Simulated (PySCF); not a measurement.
**USVWN5/ccECP-aug-cc-pVDZ (core potential) run of GeHF2 (SMILES [F][GeH][F])**

What is the vertical ionisation energy of GeHF2 at USVWN5/ccECP-aug-cc-pVDZ (core potential)? 

Program for the calculation: PySCF 2.14.0.

## (1) The structure to begin with

The species is GeHF2 (4 atoms), meant as a doublet with charge 0. SMILES: `[F][GeH][F]`. The shape is that of a PBE0-D4/def2-TZVP optimisation.

Bond lengths: F1–Ge2 1.732 Å, Ge2–F3 1.732 Å, Ge2–H4 1.564 Å. Angles: F1–Ge2–F3 103.8°, F1–Ge2–H4 106.9°, F3–Ge2–H4 107.0°.

## (2) The energy at USVWN5/ccECP-aug-cc-pVDZ (core potential)

Input file job.py:

```python
from pyscf import gto, dft

mol = gto.M(
    atom='F -0.250300 -0.050400 1.551900; Ge 0.499400 -0.086500 -0.009500; F -0.446800 -1.234800 -0.896800; H 0.253200 1.311400 -0.665800',
    basis='ccecp-aug-cc-pvdz',
    max_memory=1860,
    verbose=4,
    spin=1,
    ecp='ccecp',
)

mf = dft.UKS(mol)
mf.xc = 'svwn'
mf.conv_tol = 1e-10
mf.grids.level = 4
mf.kernel()
if not mf.converged:
    mf = mf.newton().run(mf.mo_coeff, mf.mo_occ)

e_tot = mf.e_tot
print(f'total energy: {e_tot:.8f} hartree')
```

Started as:

```console
$ OMP_NUM_THREADS=1 python job.py
```

What it wrote:

```text
PySCF version 2.14.0

[INPUT] num. atoms = 4
[INPUT] num. electrons = 19
[INPUT] charge = 0
[INPUT] spin (= nelec alpha-beta = 2S) = 1
[INPUT] symmetry False subgroup None
[INPUT] Mole.unit = angstrom
[INPUT] Symbol           X                Y                Z      unit          X                Y                Z       unit  Magmom
[INPUT]  1 F     -0.250300000000  -0.050400000000   1.551900000000 AA   -0.472998448979  -0.095242196678   2.932665972713 Bohr   0.0
[INPUT]  2 Ge     0.499400000000  -0.086500000000  -0.009500000000 AA    0.943729226608  -0.163461309775  -0.017952398183 Bohr   0.0
[INPUT]  3 F     -0.446800000000  -1.234800000000  -0.896800000000 AA   -0.844329632456  -2.333433818613  -1.694706388510 Bohr   0.0
[INPUT]  4 H      0.253200000000   1.311400000000  -0.665800000000 AA    0.478478654740   2.478186839755  -1.258179653735 Bohr   0.0

nuclear repulsion = 30.761879294819
number of shells = 29
number of NR pGTOs = 186
number of NR cGTOs = 75
basis = ccecp-aug-cc-pvdz
ecp = ccecp

[... 81 lines left out ...]
converged SCF energy = -52.8454271661987  <S^2> = 0.75140296  2S+1 = 2.0014025
total energy: -52.84542717 hartree
```

Wall time 7.2 s (1 thread of Arm Neoverse V2, shared host); peak memory 0.24 GiB.

## (3) The singlet cation

Input file calc.py:

```python
from pyscf import gto, dft

system = gto.M(
    atom='''
F     -0.250300    -0.050400     1.551900
Ge     0.499400    -0.086500    -0.009500
F     -0.446800    -1.234800    -0.896800
H      0.253200     1.311400    -0.665800
''',
    verbose=3,
    charge=1,
    ecp={'F': 'ccecp', 'Ge': 'ccecp', 'H': 'ccecp'},
    max_memory=1860,
    basis='ccecp-aug-cc-pvdz',
)

mf = dft.RKS(system, xc='svwn')
mf.conv_tol = 1e-10
mf.grids.level = 4
mf.kernel()
if not mf.converged:
    mf = mf.newton().run(mf.mo_coeff, mf.mo_occ)

e_final = mf.e_tot
print(f'total energy: {e_final:.8f} hartree')
```

Started as:

```console
$ OMP_NUM_THREADS=1 python calc.py
```

What it wrote:

```text
converged SCF energy = -52.4798261578001
total energy: -52.47982616 hartree
```

Wall time 4.8 s (1 thread of Arm Neoverse V2, shared host); peak memory 0.24 GiB.

## (4) Summary of results

At USVWN5/ccECP-aug-cc-pVDZ (core potential):

| quantity | value |
| --- | --- |
| doublet GeHF2: total energy | -52.84543 Eh |
| doublet GeHF2: dipole moment | 2.46 D |
| doublet GeHF2: HOMO energy (highest over α and β) | -6.32 eV |
| doublet GeHF2: LUMO energy (lowest over α and β) | -5.04 eV |
| doublet GeHF2: ⟨S²⟩ | 0.751 |
| singlet cation: total energy | -52.47983 Eh |
| singlet cation: HOMO energy | -16.64 eV |
| singlet cation: LUMO energy | -13.53 eV |
| singlet cation: HOMO–LUMO gap | 3.11 eV |
| vertical ionisation energy (to the singlet cation) | 9.949 eV |

Removing an electron at fixed nuclei costs 9.95 eV (229 kcal/mol). Only the singlet of the ionised species was computed; a triplet could lie lower. Mulliken charges (doublet GeHF2) run from -0.34 on F1 to +0.50 on Ge2; in a basis this large or diffuse they mean little. Mulliken charges (singlet cation) run from -0.17 on F1 to +1.04 on Ge2; in a basis this large or diffuse they mean little.
